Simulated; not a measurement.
**Na2Sc: convergence with smearing width**

Na2Sc:

```xyz
3
Lattice="3.3731 0.0000 0.0000 -1.6865 2.9212 0.0000 0.0000 0.0000 5.6300" Properties=species:S:1:pos:R:3 pbc="T T T"
Na    0.0000    1.9475    1.4075
Na    1.6865    0.9737    4.2225
Sc    0.0000    0.0000    0.0000
```

The cell was built by a generator and needn't be a form met in nature.

- Program: an electronic-structure code
- Task: convergence study
- Functional: PBE
- Potentials or basis: built-in PAW
- Cutoff: 420 eV (not typed: the program's choice for these potentials)
- k mesh: 8 × 8 × 4
- Occupations: cold, width 0.3 eV
- Spin: no spin polarisation

These are the settings of the first run; the series varies smearing width, with any setting tied to it.

Hardware: 2 threads of Arm Neoverse V2, on a shared host.

| smearing width | energy less the tightest run, at zero smearing (meV/atom) | pressure (GPa) | largest force (eV/Å) | SCF cycles | CPU time (s) | peak memory (GiB) |
| --- | --- | --- | --- | --- | --- | --- |
| 0.3 eV | -3.63 | 29.49 | 3.972 | 8 | 1.7 | 0.32 |
| 0.2 eV | -1.96 | 29.37 | 3.958 | 8 | 1.7 | 0.32 |
| 0.15 eV | -0.50 | 29.34 | 3.956 | 8 | 1.7 | 0.32 |
| 0.1 eV | 0.43 | 29.30 | 3.954 | 8 | 1.8 | 0.32 |
| 0.05 eV | 0.13 | 29.30 | 3.958 | 9 | 1.8 | 0.32 |
| 0.025 eV | 0.03 | 29.33 | 3.966 | 9 | 1.9 | 0.32 |
| 0.01 eV | 0.01 | 29.33 | 3.970 | 8 | 1.8 | 0.32 |
| 0.005 eV | 0.00 | 29.32 | 3.970 | 8 | 1.8 | 0.32 |

Against the tightest run, the energy stays within 1 meV/atom from 0.15 eV on; the pressure stays within 0.1 GPa from 0.2 eV on; the largest force stays within 0.005 eV/Å from 0.025 eV on. Narrower smearing needs a denser k mesh, so at a fixed mesh the narrowest width isn't the most accurate. The tightest run that finished is the yardstick and may itself not be fully converged.

Caveat, for the tightest run too: the pressure on the cell as given is tens of GPa; forces of over 1 eV/Å show positions far from the minimum, so gaps and moduli don't describe the material at rest.
